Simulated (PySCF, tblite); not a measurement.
# CHAsO: diradical character, part 2 of 4

tblite 0.8.0 and PySCF 2.14.0. Atoms count from 0.

## 9. Diradical character: BP86/def2-TZVP, geometry of multiplicity 3

Job settings and geometry (Å):

```
{"job": {"kind": "bs", "xc": "BP86", "basis": "def2-TZVP", "rks": true, "grid": 1}, "charge": 0, "high_spin_multiplicity": 3}
As     1.774304    -0.116127    -0.011735
C     -0.206746     0.017896    -0.011323
O     -0.917274    -0.950418     0.001921
H     -0.629815     1.058194    -0.024471
```

With the program's defaults for keys left out, this is: BP86/def2-TZVP high-spin, broken-symmetry and restricted single points, gas phase.

What it wrote:

```text
high-spin state, multiplicity 3
final grid: 20168 points
cycle   1  E = -2350.0430420757  dE = -3.365e-02  |g| = 2.242e-01  |ddm| = 4.220e-01
cycle   2  E = -2349.9837416706  dE =  5.930e-02  |g| = 4.505e-01  |ddm| = 3.282e-01
cycle   3  E = -2350.0508658538  dE = -6.712e-02  |g| = 1.384e-01  |ddm| = 2.837e-01
cycle   4  E = -2350.0564765357  dE = -5.611e-03  |g| = 2.738e-02  |ddm| = 9.508e-02
cycle   5  E = -2350.0568302845  dE = -3.537e-04  |g| = 1.306e-02  |ddm| = 4.604e-02
cycle   6  E = -2350.0569537469  dE = -1.235e-04  |g| = 3.902e-03  |ddm| = 1.466e-02
cycle   7  E = -2350.0569660728  dE = -1.233e-05  |g| = 1.456e-03  |ddm| = 5.915e-03
cycle   8  E = -2350.0569674099  dE = -1.337e-06  |g| = 5.183e-04  |ddm| = 2.293e-03
cycle   9  E = -2350.0569675432  dE = -1.332e-07  |g| = 6.652e-05  |ddm| = 5.224e-04
cycle  10  E = -2350.0569675453  dE = -2.144e-09  |g| = 2.228e-05  |ddm| = 8.557e-05
converged SCF energy = -2350.0569675453

broken-symmetry state, M_S = 0, start: spins of the second site flipped
final grid: 20168 points
cycle   1  E = -2350.0466724071  dE = -2.594e-03  |g| = 9.786e-03  |ddm| = 7.913e-02
cycle   2  E = -2350.0466027833  dE =  6.962e-05  |g| = 1.633e-02  |ddm| = 2.917e-02
cycle   3  E = -2350.0467442406  dE = -1.415e-04  |g| = 5.886e-03  |ddm| = 2.187e-02
cycle   4  E = -2350.0467486024  dE = -4.362e-06  |g| = 5.436e-03  |ddm| = 7.123e-03
cycle   5  E = -2350.0467595234  dE = -1.092e-05  |g| = 1.266e-03  |ddm| = 3.275e-03
cycle   6  E = -2350.0467602604  dE = -7.370e-07  |g| = 3.275e-04  |ddm| = 1.147e-03
cycle   7  E = -2350.0467603429  dE = -8.244e-08  |g| = 1.465e-04  |ddm| = 5.167e-04
cycle   8  E = -2350.0467603670  dE = -2.414e-08  |g| = 3.294e-05  |ddm| = 3.166e-04
cycle   9  E = -2350.0467603680  dE = -9.668e-10  |g| = 5.749e-06  |ddm| = 5.787e-05
converged SCF energy = -2350.0467603680

<S^2> high spin = 2.0052, broken symmetry = 1.0056
E(HS) - E(BS) = -2240.22 cm-1
J_noodleman = 2240.22 cm-1
J_unprojected = 1120.11 cm-1
J_yamaguchi = 2241.11 cm-1

restricted closed-shell singlet
final grid: 20168 points
cycle   1  E = -2349.9512930809  dE =  6.938e-02  |g| = 4.141e-01  |ddm| = 1.932e+00
cycle   2  E = -2349.4567502395  dE =  4.945e-01  |g| = 1.448e+00  |ddm| = 2.062e+00
cycle   3  E = -2350.0040427895  dE = -5.473e-01  |g| = 3.020e-01  |ddm| = 1.132e+00
cycle   4  E = -2350.0097572819  dE = -5.714e-03  |g| = 2.254e-01  |ddm| = 2.714e-01
cycle   5  E = -2349.9875821307  dE =  2.218e-02  |g| = 1.666e-01  |ddm| = 1.874e+00
cycle   6  E = -2350.0232829766  dE = -3.570e-02  |g| = 1.015e-01  |ddm| = 1.883e+00
cycle   7  E = -2350.0261580105  dE = -2.875e-03  |g| = 5.470e-02  |ddm| = 1.005e-01
cycle   8  E = -2349.9861386787  dE =  4.002e-02  |g| = 1.876e-01  |ddm| = 1.878e+00
cycle   9  E = -2349.9853631760  dE =  7.755e-04  |g| = 1.902e-01  |ddm| = 1.250e-01
cycle  10  E = -2349.9859879001  dE = -6.247e-04  |g| = 1.844e-01  |ddm| = 2.647e-02
cycle  11  E = -2349.9867878077  dE = -7.999e-04  |g| = 1.794e-01  |ddm| = 7.982e-02
cycle  12  E = -2349.9867213761  dE =  6.643e-05  |g| = 1.867e-01  |ddm| = 2.457e-02
cycle  13  E = -2350.0215666790  dE = -3.485e-02  |g| = 8.482e-02  |ddm| = 1.694e+00
cycle  14  E = -2349.9910200610  dE =  3.055e-02  |g| = 1.683e-01  |ddm| = 1.879e+00
cycle  15  E = -2350.0253634357  dE = -3.434e-02  |g| = 6.894e-02  |ddm| = 1.826e+00
cycle  16  E = -2350.0247959103  dE =  5.675e-04  |g| = 7.839e-02  |ddm| = 2.484e-02
cycle  17  E = -2350.0249351529  dE = -1.392e-04  |g| = 6.744e-02  |ddm| = 4.028e-01
cycle  18  E = -2349.9960357385  dE =  2.890e-02  |g| = 1.581e-01  |ddm| = 1.540e+00
cycle  19  E = -2349.9860084742  dE =  1.003e-02  |g| = 1.844e-01  |ddm| = 9.076e-01
cycle  20  E = -2349.9854552037  dE =  5.533e-04  |g| = 1.886e-01  |ddm| = 9.276e-02
cycle  21  E = -2349.9874088158  dE = -1.954e-03  |g| = 1.727e-01  |ddm| = 1.483e-01
cycle  22  E = -2350.0236692389  dE = -3.626e-02  |g| = 9.768e-02  |ddm| = 1.874e+00
cycle  23  E = -2350.0242847449  dE = -6.155e-04  |g| = 8.794e-02  |ddm| = 6.304e-02
cycle  24  E = -2350.0242356114  dE =  4.913e-05  |g| = 8.940e-02  |ddm| = 9.080e-02
cycle  25  E = -2350.0243827245  dE = -1.471e-04  |g| = 8.700e-02  |ddm| = 2.741e-02
cycle  26  E = -2350.0216429155  dE =  2.740e-03  |g| = 7.600e-02  |ddm| = 7.453e-01
cycle  27  E = -2349.9842297970  dE =  3.741e-02  |g| = 1.990e-01  |ddm| = 1.715e+00
cycle  28  E = -2349.9837260162  dE =  5.038e-04  |g| = 2.022e-01  |ddm| = 1.754e-02
cycle  29  E = -2349.9842136191  dE = -4.876e-04  |g| = 1.980e-01  |ddm| = 6.314e-02
cycle  30  E = -2349.9840226425  dE =  1.910e-04  |g| = 1.993e-01  |ddm| = 1.520e-02
cycle  31  E = -2350.0234391683  dE = -3.942e-02  |g| = 7.420e-02  |ddm| = 1.825e+00
cycle  32  E = -2350.0011624317  dE =  2.228e-02  |g| = 1.388e-01  |ddm| = 1.233e+00
cycle  33  E = -2350.0210939697  dE = -1.993e-02  |g| = 6.891e-02  |ddm| = 9.972e-01
cycle  34  E = -2350.0263782569  dE = -5.284e-03  |g| = 4.869e-02  |ddm| = 7.801e-01
cycle  35  E = -2349.9903212010  dE =  3.606e-02  |g| = 1.737e-01  |ddm| = 1.805e+00
SCF not converged, last energy = -2349.9903212010
restart with level shift 0.3
final grid: 20168 points
cycle   1  E = -2350.0238530140  dE = -3.184e-03  |g| = 1.029e-01  |ddm| = 1.628e-01
cycle   2  E = -2350.0224017068  dE =  1.451e-03  |g| = 1.501e-01  |ddm| = 1.268e-01
cycle   3  E = -2350.0256981531  dE = -3.296e-03  |g| = 4.596e-02  |ddm| = 4.895e-02
cycle   4  E = -2350.0263594868  dE = -6.613e-04  |g| = 1.249e-02  |ddm| = 3.472e-02
cycle   5  E = -2350.0265488572  dE = -1.894e-04  |g| = 7.115e-03  |ddm| = 2.302e-02
cycle   6  E = -2350.0266804729  dE = -1.316e-04  |g| = 6.306e-03  |ddm| = 2.029e-02
cycle   7  E = -2350.0267888247  dE = -1.084e-04  |g| = 5.640e-03  |ddm| = 1.880e-02
cycle   8  E = -2350.0268500126  dE = -6.119e-05  |g| = 1.003e-02  |ddm| = 1.775e-02
cycle   9  E = -2350.0269050095  dE = -5.500e-05  |g| = 1.186e-02  |ddm| = 1.451e-02
cycle  10  E = -2350.0268876786  dE =  1.733e-05  |g| = 1.993e-02  |ddm| = 1.389e-02
...
cycle  61  E = -2350.0272961895  dE = -4.922e-08  |g| = 2.004e-04  |ddm| = 3.791e-04
cycle  62  E = -2350.0272962014  dE = -1.193e-08  |g| = 3.546e-04  |ddm| = 3.421e-04
cycle  63  E = -2350.0272962108  dE = -9.380e-09  |g| = 4.252e-04  |ddm| = 2.741e-04
cycle  64  E = -2350.0272962312  dE = -2.039e-08  |g| = 4.146e-04  |ddm| = 2.331e-04
cycle  65  E = -2350.0272962223  dE =  8.954e-09  |g| = 4.909e-04  |ddm| = 2.179e-04
cycle  66  E = -2350.0272962098  dE =  1.249e-08  |g| = 5.803e-04  |ddm| = 1.625e-04
cycle  67  E = -2350.0272963021  dE = -9.236e-08  |g| = 2.107e-04  |ddm| = 3.624e-04
cycle  68  E = -2350.0272963324  dE = -3.026e-08  |g| = 1.178e-04  |ddm| = 3.068e-04
cycle  69  E = -2350.0272963466  dE = -1.422e-08  |g| = 1.075e-04  |ddm| = 2.254e-04
cycle  70  E = -2350.0272963564  dE = -9.784e-09  |g| = 7.014e-05  |ddm| = 1.961e-04
level shift removed, Fock matrix diagonalised once more
converged SCF energy = -2350.0272963564
```

Wall time 31 s (1 thread of Arm Neoverse V2, shared host); peak memory 0.33 GiB.

In short:

| quantity | value |
| --- | --- |
| J (Yamaguchi) | 2241 cm⁻¹ |
| low less high spin, projected | 12.8 kcal/mol |
| closed shell less high spin (no spin gap: the broken-symmetry state lies far lower) | 18.6 kcal/mol |

## 10. Diradical character: TPSSh/def2-TZVP, geometry of multiplicity 3

Job settings and geometry (Å):

```
{"job": {"kind": "bs", "xc": "TPSSh", "basis": "def2-TZVP", "rks": true, "grid": 2}, "charge": 0, "high_spin_multiplicity": 3}
As     1.774304    -0.116127    -0.011735
C     -0.206746     0.017896    -0.011323
O     -0.917274    -0.950418     0.001921
H     -0.629815     1.058194    -0.024471
```

Method: TPSSh/def2-TZVP high-spin, broken-symmetry and restricted single points, gas phase.

What it wrote:

```text
high-spin state, multiplicity 3
final grid: 40864 points
cycle   1  E = -2349.7251694996  dE = -2.389e-02  |g| = 1.720e-01  |ddm| = 3.054e-01
cycle   2  E = -2349.7135118074  dE =  1.166e-02  |g| = 2.461e-01  |ddm| = 1.869e-01
cycle   3  E = -2349.7297930589  dE = -1.628e-02  |g| = 8.637e-02  |ddm| = 1.480e-01
cycle   4  E = -2349.7323724540  dE = -2.579e-03  |g| = 1.547e-02  |ddm| = 5.157e-02
cycle   5  E = -2349.7325408216  dE = -1.684e-04  |g| = 9.133e-03  |ddm| = 2.553e-02
cycle   6  E = -2349.7326449451  dE = -1.041e-04  |g| = 3.774e-03  |ddm| = 1.337e-02
cycle   7  E = -2349.7326670399  dE = -2.209e-05  |g| = 8.967e-04  |ddm| = 7.959e-03
cycle   8  E = -2349.7326680172  dE = -9.773e-07  |g| = 3.085e-04  |ddm| = 1.907e-03
cycle   9  E = -2349.7326680912  dE = -7.394e-08  |g| = 5.543e-05  |ddm| = 4.935e-04
cycle  10  E = -2349.7326680939  dE = -2.713e-09  |g| = 2.612e-05  |ddm| = 1.047e-04
converged SCF energy = -2349.7326680939

broken-symmetry state, M_S = 0, start: spins of the second site flipped
final grid: 40864 points
cycle   1  E = -2349.7205836056  dE = -4.044e-03  |g| = 1.314e-02  |ddm| = 8.712e-02
cycle   2  E = -2349.7206975303  dE = -1.139e-04  |g| = 1.214e-02  |ddm| = 2.498e-02
cycle   3  E = -2349.7207504680  dE = -5.294e-05  |g| = 7.968e-03  |ddm| = 1.804e-02
cycle   4  E = -2349.7207759500  dE = -2.548e-05  |g| = 5.237e-03  |ddm| = 8.098e-03
cycle   5  E = -2349.7207871435  dE = -1.119e-05  |g| = 1.159e-03  |ddm| = 3.243e-03
cycle   6  E = -2349.7207888848  dE = -1.741e-06  |g| = 7.672e-04  |ddm| = 1.668e-03
cycle   7  E = -2349.7207897146  dE = -8.299e-07  |g| = 3.262e-04  |ddm| = 1.433e-03
cycle   8  E = -2349.7207898426  dE = -1.280e-07  |g| = 4.152e-05  |ddm| = 6.976e-04
cycle   9  E = -2349.7207898443  dE = -1.666e-09  |g| = 1.256e-05  |ddm| = 7.487e-05
converged SCF energy = -2349.7207898443

<S^2> high spin = 2.0092, broken symmetry = 1.0104
E(HS) - E(BS) = -2606.97 cm-1
J_noodleman = 2606.97 cm-1
J_unprojected = 1303.49 cm-1
J_yamaguchi = 2610.17 cm-1

restricted closed-shell singlet
final grid: 40864 points
cycle   1  E = -2349.6862274300  dE =  5.724e-03  |g| = 2.121e-01  |ddm| = 4.023e-01
cycle   2  E = -2349.6009280847  dE =  8.530e-02  |g| = 6.381e-01  |ddm| = 6.963e-01
cycle   3  E = -2349.6968238170  dE = -9.590e-02  |g| = 3.075e-02  |ddm| = 5.002e-01
cycle   4  E = -2349.6969407260  dE = -1.169e-04  |g| = 1.901e-02  |ddm| = 2.711e-02
cycle   5  E = -2349.6970299020  dE = -8.918e-05  |g| = 2.547e-03  |ddm| = 1.695e-02
cycle   6  E = -2349.6970319578  dE = -2.056e-06  |g| = 9.019e-04  |ddm| = 4.104e-03
cycle   7  E = -2349.6970321104  dE = -1.526e-07  |g| = 3.401e-04  |ddm| = 7.587e-04
cycle   8  E = -2349.6970321344  dE = -2.398e-08  |g| = 1.068e-04  |ddm| = 2.638e-04
cycle   9  E = -2349.6970321374  dE = -3.052e-09  |g| = 1.781e-05  |ddm| = 1.221e-04
converged SCF energy = -2349.6970321374
```

Wall time 14 s (1 thread of Arm Neoverse V2, shared host); peak memory 0.43 GiB.

In short:

| quantity | value |
| --- | --- |
| J (Yamaguchi) | 2610 cm⁻¹ |
| low less high spin, projected | 15.0 kcal/mol |
| closed shell less high spin (no spin gap: the broken-symmetry state lies far lower) | 22.4 kcal/mol |

## 11. Diradical character: CASSCF and SC-NEVPT2/def2-TZVP (4,4), geometry of multiplicity 3

Job settings and geometry (Å):

```
{"job": {"kind": "cas", "basis": "def2-TZVP", "active": "natural", "max": 6, "thr": 0.02, "conv": 0.001}, "charge": 0, "high_spin_multiplicity": 3}
As     1.774304    -0.116127    -0.011735
C     -0.206746     0.017896    -0.011323
O     -0.917274    -0.950418     0.001921
H     -0.629815     1.058194    -0.024471
```

Level: CASSCF and SC-NEVPT2/def2-TZVP spin states, gas phase.

What it wrote:

```text
start orbitals: natural orbitals of the high-spin HF determinant (converged)
active space: 4 electrons in 4 orbitals, 22 closed; orbitals optimised for multiplicities 3 1
macro   0  E = -2347.5250655474  dE =  0.000e+00  |g| = 1.334e-01
macro   1  E = -2347.5285499683  dE = -3.484e-03  |g| = 4.310e-02
macro   2  E = -2347.5288289900  dE = -2.790e-04  |g| = 1.055e-02
macro   3  E = -2347.5288390653  dE = -1.008e-05  |g| = 4.001e-03
macro   4  E = -2347.5288401117  dE = -1.046e-06  |g| = 1.530e-03
macro   5  E = -2347.5288401950  dE = -8.334e-08  |g| = 3.485e-04
CASSCF converged, mean energy = -2347.5288401950
2S+1 = 3  root 0  E(CAS) = -2347.54854958  E(NEVPT2) = -2348.11533348  occupations 1.922 1.002 1.000 0.076
2S+1 = 3  root 1  E(CAS) = -2347.32542961  E(NEVPT2) = -2347.91164068  occupations 1.603 1.022 1.000 0.376
2S+1 = 1  root 0  E(CAS) = -2347.50913081  E(NEVPT2) = -2348.08281347  occupations 1.922 1.003 1.000 0.076
2S+1 = 1  root 1  E(CAS) = -2347.50279947  E(NEVPT2) = -2348.08214849  occupations 1.926 1.317 0.684 0.073
2S+1 = 1  root 2  E(CAS) = -2347.46131035  E(NEVPT2) = -2348.03763795  occupations 1.920 1.316 0.691 0.073
D(spin-spin) = 0.2387 cm-1, E/D = 0.003
D(spin-orbit) = 88.4032 cm-1, D(total) = 88.6419 cm-1, E/D = 0.000
```

Run time: 4.3 s. Hardware: 1 thread of Arm Neoverse V2, shared host; peak memory 0.43 GiB.

In short:

```
                   quantity          value
                 J (CASSCF)      4326 cm⁻¹
                 J (NEVPT2)      3569 cm⁻¹
low less high spin (NEVPT2)  20.4 kcal/mol
         diradical index y0           1.00
               zero-field D    88.642 cm⁻¹
```

## 12. Diradical character: CASSCF and SC-NEVPT2/def2-TZVP (4,4) in dichloromethane, geometry of multiplicity 3

Job settings and geometry (Å):

```
{"job": {"kind": "cas", "basis": "def2-TZVP", "active": "natural", "max": 8, "solvent": "dichloromethane"}, "charge": 0, "high_spin_multiplicity": 3}
As     1.774304    -0.116127    -0.011735
C     -0.206746     0.017896    -0.011323
O     -0.917274    -0.950418     0.001921
H     -0.629815     1.058194    -0.024471
```

With the program's defaults for keys left out, this is: CASSCF and SC-NEVPT2/def2-TZVP spin states, IEF-PCM dichloromethane.

What it wrote:

```text
start orbitals: natural orbitals of the high-spin HF determinant (converged)
active space: 4 electrons in 4 orbitals, 22 closed; orbitals optimised for multiplicities 3 1
macro   0  E = -2347.5294014151  dE =  0.000e+00  |g| = 1.447e-01
macro   1  E = -2347.5332609278  dE = -3.860e-03  |g| = 4.611e-02
macro   2  E = -2347.5335596240  dE = -2.987e-04  |g| = 1.089e-02
macro   3  E = -2347.5335708060  dE = -1.118e-05  |g| = 3.964e-03
macro   4  E = -2347.5335719260  dE = -1.120e-06  |g| = 1.536e-03
macro   5  E = -2347.5335720470  dE = -1.210e-07  |g| = 4.005e-04
macro   6  E = -2347.5335720976  dE = -5.062e-08  |g| = 3.001e-04
macro   7  E = -2347.5335721204  dE = -2.282e-08  |g| = 2.129e-04
CASSCF converged, mean energy = -2347.5335721204
2S+1 = 3  root 0  E(CAS) = -2347.55329067  E(NEVPT2) = -2348.11998838  occupations 1.928 1.002 1.000 0.069
2S+1 = 3  root 1  E(CAS) = -2347.31724268  E(NEVPT2) = -2347.90804475  occupations 1.617 1.022 1.000 0.361
2S+1 = 1  root 0  E(CAS) = -2347.51385357  E(NEVPT2) = -2348.08743455  occupations 1.928 1.003 1.000 0.069
2S+1 = 1  root 1  E(CAS) = -2347.50760756  E(NEVPT2) = -2348.08690899  occupations 1.932 1.314 0.687 0.067
2S+1 = 1  root 2  E(CAS) = -2347.46620881  E(NEVPT2) = -2348.04241294  occupations 1.927 1.313 0.693 0.067
D(spin-spin) = 0.2388 cm-1, E/D = 0.002
D(spin-orbit) = 88.9422 cm-1, D(total) = 89.1809 cm-1, E/D = 0.000
```

Wall time 4.5 s (1 thread of Arm Neoverse V2, shared host); peak memory 0.43 GiB.

The solvent's field is frozen at that of the high-spin determinant; only differences between these total energies have meaning.

From this job:

| quantity | value |
| --- | --- |
| J (CASSCF) | 4328 cm⁻¹ |
| J (NEVPT2) | 3572 cm⁻¹ |
| low less high spin (NEVPT2) | 20.4 kcal/mol |
| diradical index y0 | 1.00 |
| zero-field D | 89.181 cm⁻¹ |

## 13. Diradical character: HF/cc-pVDZZ, geometry of multiplicity 3

Job settings and geometry (Å):

```
{"job": {"kind": "bs", "xc": "HF", "basis": "cc-pVDZZ", "rks": true, "grid": 1}, "charge": 0, "high_spin_multiplicity": 3}
As     1.774304    -0.116127    -0.011735
C     -0.206746     0.017896    -0.011323
O     -0.917274    -0.950418     0.001921
H     -0.629815     1.058194    -0.024471
```

Level: HF/cc-pVDZZ high-spin, broken-symmetry and restricted single points, gas phase.

What it wrote:

```text
KeyError: 'Basis set cc-pVDZZ does not exist'
```

Hardware: 1 thread of Arm Neoverse V2, shared host.

Why it failed: The input was refused with the message shown. Cure: check the setting that the message names.

## 14. Diradical character: CASSCF and SC-NEVPT2/def2-TZVP (2,2), geometry of multiplicity 1

Job settings and geometry (Å):

```
{"job": {"kind": "cas", "basis": "def2-TZVP", "active": "magnetic"}, "charge": 0, "high_spin_multiplicity": 3}
As     1.767624    -0.120253    -0.012981
C     -0.204126     0.017863    -0.009954
O     -0.920875    -0.947863     0.002686
H     -0.622153     1.059798    -0.025360
```

Method: CASSCF and SC-NEVPT2/def2-TZVP spin states, gas phase.

What it wrote:

```text
start orbitals: natural orbitals of the high-spin HF determinant (converged)
active space: 2 electrons in 2 orbitals, 23 closed; orbitals optimised for multiplicities 3 1
macro   0  E = -2347.4921382159  dE =  0.000e+00  |g| = 1.055e-01
macro   1  E = -2347.4947403944  dE = -2.602e-03  |g| = 3.185e-02
macro   2  E = -2347.4950901136  dE = -3.497e-04  |g| = 2.154e-02
macro   3  E = -2347.4951192657  dE = -2.915e-05  |g| = 1.047e-02
macro   4  E = -2347.4951287585  dE = -9.493e-06  |g| = 3.231e-03
macro   5  E = -2347.4951302009  dE = -1.442e-06  |g| = 1.321e-03
macro   6  E = -2347.4951304558  dE = -2.549e-07  |g| = 5.002e-04
macro   7  E = -2347.4951305403  dE = -8.446e-08  |g| = 2.523e-04
CASSCF converged, mean energy = -2347.4951305403
2S+1 = 3  root 0  E(CAS) = -2347.51418897  E(NEVPT2) = -2348.11786792  occupations 1.000 1.000
2S+1 = 1  root 0  E(CAS) = -2347.47607211  E(NEVPT2) = -2348.08653823  occupations 1.419 0.581
2S+1 = 1  root 1  E(CAS) = -2347.46867008  E(NEVPT2) = -2348.08281262  occupations 1.002 0.998
2S+1 = 1  root 2  E(CAS) = -2347.42594245  E(NEVPT2) = -2348.03893729  occupations 1.419 0.581
D(spin-spin) = 0.2361 cm-1, E/D = 0.001
D(spin-orbit) = 90.8870 cm-1, D(total) = 91.1230 cm-1, E/D = 0.000
```

It took 4.3 s on 1 thread of Arm Neoverse V2, shared host; peak memory 0.43 GiB.

From this job:

| quantity | value |
| --- | --- |
| J (CASSCF) | 4183 cm⁻¹ |
| J (NEVPT2) | 3438 cm⁻¹ |
| low less high spin (NEVPT2) | 19.7 kcal/mol |
| diradical index y0 | 0.58 |
| zero-field D | 91.123 cm⁻¹ |

## 15. Diradical character: CASSCF and SC-NEVPT2/def2-TZVP (4,4), geometry of multiplicity 1

Job settings and geometry (Å):

```
{"job": {"kind": "cas", "basis": "def2-TZVP", "active": "natural", "max": 8}, "charge": 0, "high_spin_multiplicity": 3}
As     1.767624    -0.120253    -0.012981
C     -0.204126     0.017863    -0.009954
O     -0.920875    -0.947863     0.002686
H     -0.622153     1.059798    -0.025360
```

Method: CASSCF and SC-NEVPT2/def2-TZVP spin states, gas phase.

What it wrote:

```text
start orbitals: natural orbitals of the high-spin HF determinant (converged)
active space: 4 electrons in 4 orbitals, 22 closed; orbitals optimised for multiplicities 3 1
macro   0  E = -2347.5251122910  dE =  0.000e+00  |g| = 1.318e-01
macro   1  E = -2347.5285463351  dE = -3.434e-03  |g| = 4.264e-02
macro   2  E = -2347.5288233580  dE = -2.770e-04  |g| = 1.048e-02
macro   3  E = -2347.5288333361  dE = -9.978e-06  |g| = 3.981e-03
macro   4  E = -2347.5288343821  dE = -1.046e-06  |g| = 1.536e-03
macro   5  E = -2347.5288344674  dE = -8.532e-08  |g| = 3.526e-04
macro   6  E = -2347.5288344858  dE = -1.840e-08  |g| = 1.601e-04
CASSCF converged, mean energy = -2347.5288344858
2S+1 = 3  root 0  E(CAS) = -2347.54850174  E(NEVPT2) = -2348.11534466  occupations 1.921 1.002 1.000 0.076
2S+1 = 3  root 1  E(CAS) = -2347.32755006  E(NEVPT2) = -2347.91331377  occupations 1.604 1.023 1.000 0.374
2S+1 = 1  root 0  E(CAS) = -2347.50916724  E(NEVPT2) = -2348.08292030  occupations 1.921 1.005 0.997 0.076
2S+1 = 1  root 1  E(CAS) = -2347.50281800  E(NEVPT2) = -2348.08229471  occupations 1.926 1.325 0.676 0.074
2S+1 = 1  root 2  E(CAS) = -2347.46128614  E(NEVPT2) = -2348.03767207  occupations 1.919 1.324 0.683 0.073
D(spin-spin) = 0.2382 cm-1, E/D = 0.003
D(spin-orbit) = 88.4705 cm-1, D(total) = 88.7087 cm-1, E/D = 0.000
```

It took 2.8 s on 1 thread of Arm Neoverse V2, shared host; peak memory 0.43 GiB.

In short:

```csv
quantity,value
J (CASSCF),4316 cm⁻¹
J (NEVPT2),3558 cm⁻¹
low less high spin (NEVPT2),20.3 kcal/mol
diradical index y0,1.00
zero-field D,88.709 cm⁻¹
```

[end of part 2 of 4]
